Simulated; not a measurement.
Here is an input file for C₂H₃BF₂Si, SMILES FB1C(F)=C1[SiH3]. Write the same calculation for the Python package.

```yaml
crystal:
  periodic: [false, false, false]
  atoms:
    - { symbol: F, position_ang: [0.1159, -1.4499, -2.6862] }
    - { symbol: B, position_ang: [0.4707, -0.6864, -1.516] }
    - { symbol: C, position_ang: [1.4628, 0.0395, -0.7147] }
    - { symbol: F, position_ang: [2.8417, 0.5029, -0.571] }
    - { symbol: C, position_ang: [0.1905, -0.0801, -0.2021] }
    - { symbol: Si, position_ang: [-1.0246, 0.3323, 1.1433] }
    - { symbol: H, position_ang: [-0.2976, 0.4024, 2.4388] }
    - { symbol: H, position_ang: [-2.0023, -0.7272, 1.1969] }
    - { symbol: H, position_ang: [-1.6686, 1.6203, 0.8939] }
basis:
  gaussian:
    orbitals: def2-SVP
hamiltonian:
  xc: hf
relax:
  f_tol: 0.005
  max_steps: 100
```

Script `c2h3bf2si.py`:
```python
# -*- coding: utf-8 -*-
import itertools

import dft as az
from ase.data import atomic_numbers, covalent_radii
import numpy as np

BASIS = "def2-SVP"
FUNCTIONAL = "HF"


def main():
    system = (
        az.Crystal.molecule()
        .atom("F", (0.1159, -1.4499, -2.6862))
        .atom("B", (0.4707, -0.6864, -1.516))
        .atom("C", (1.4628, 0.0395, -0.7147))
        .atom("F", (2.8417, 0.5029, -0.571))
        .atom("C", (0.1905, -0.0801, -0.2021))
        .atom("Si", (-1.0246, 0.3323, 1.1433))
        .atom("H", (-0.2976, 0.4024, 2.4388))
        .atom("H", (-2.0023, -0.7272, 1.1969))
        .atom("H", (-1.6686, 1.6203, 0.8939))
    )

    base = (
        system.calculation()
        .basis(gaussian=BASIS)
        .functional(FUNCTIONAL)
    )
    symbols = [site.symbol for site in system.cartesian_sites]
    start = np.array([site.position_ang for site in system.cartesian_sites], dtype=float)
    def progress(event):
        if event["event"] == "relax_step":
            row = event["data"]
            print(f"step {row['step']:3d}  E = {row['lagrangian_ev']:.6f} eV  largest force component {row['allowed_force_max_ev_ang']:.4f} eV/A")


    report = base.relax(force_tolerance=0.005, max_steps=100).session().plan().execute(on_event=progress).report
    end = np.array(report["positions_ang"])

    for key in ("converged", "free_energy_ev", "reference_energy_ev", "n_frozen", "n_occupied", "n_virtual"):
        print(f"{key:22s} {report[key]}")

    radius = [covalent_radii[atomic_numbers[s]] for s in symbols]
    span = lambda where, i, j: np.linalg.norm(where[i] - where[j])
    bonded = [(i, j) for i, j in itertools.combinations(range(len(symbols)), 2) if min(span(start, i, j), span(end, i, j)) < 1.2 * (radius[i] + radius[j])]
    print("pair        before    after (A)")
    for i, j in bonded:
        print(f"{symbols[i]}{i}-{symbols[j]}{j}".ljust(10), f"{span(start, i, j):8.4f} {span(end, i, j):8.4f}")
    with open("c2h3bf2si_opt.xyz", "w") as handle:
        handle.write(f"{len(symbols)}\nrelaxed C2H3BF2Si\n")
        handle.writelines(f"{s:2s} {x:11.6f} {y:11.6f} {z:11.6f}\n" for s, (x, y, z) in zip(symbols, end))


if __name__ == "__main__":
    main()
```

`python c2h3bf2si.py` gives:
```text
step   1  E = -16043.827678 eV  largest force component 5.4896 eV/A
step   2  E = -16044.812988 eV  largest force component 3.0394 eV/A
step   3  E = -16044.994184 eV  largest force component 1.8349 eV/A
step   4  E = -16045.022946 eV  largest force component 1.1070 eV/A
step   5  E = -16045.049105 eV  largest force component 0.1846 eV/A
step   6  E = -16045.058543 eV  largest force component 0.3332 eV/A
step   7  E = -16045.061519 eV  largest force component 0.0779 eV/A
step   8  E = -16045.061972 eV  largest force component 0.0121 eV/A
step   9  E = -16045.062493 eV  largest force component 0.0911 eV/A
step  10  E = -16045.062720 eV  largest force component 0.1001 eV/A
step  11  E = -16045.063013 eV  largest force component 0.0678 eV/A
step  12  E = -16045.063425 eV  largest force component 0.0681 eV/A
step  13  E = -16045.063711 eV  largest force component 0.0556 eV/A
step  14  E = -16045.063993 eV  largest force component 0.0314 eV/A
step  15  E = -16045.064279 eV  largest force component 0.0420 eV/A
step  16  E = -16045.064462 eV  largest force component 0.0423 eV/A
step  17  E = -16045.064537 eV  largest force component 0.0335 eV/A
step  18  E = -16045.064611 eV  largest force component 0.0132 eV/A
step  19  E = -16045.064645 eV  largest force component 0.0076 eV/A
step  20  E = -16045.064656 eV  largest force component 0.0064 eV/A
step  21  E = -16045.064658 eV  largest force component 0.0035 eV/A
converged              True
free_energy_ev         -16045.06465829336
reference_energy_ev    -16045.06465829336
n_frozen               0
n_occupied             [26, 26]
n_virtual              [77, 77]
pair        before    after (A)
F0-B1        1.4416   1.3053
B1-C2        1.4674   1.4507
B1-C4        1.4739   1.4911
C2-F3        1.4618   1.2954
C2-C4        1.3769   1.3423
C4-Si5       1.8592   1.8779
Si5-H6       1.4872   1.4785
Si5-H7       1.4427   1.4787
Si5-H8       1.4615   1.4788
```

Total energies depend on the basis set; only differences at equal settings carry meaning. The end point is the stationary point reached from this start; no frequency run checks that it is a minimum, and the basis set is modest. The whole script took 56 s on 1 thread of Arm Neoverse V1, on a shared host, peak memory 0.27 GiB.

(Lines on the test bed's own set-up are left out of the output.)
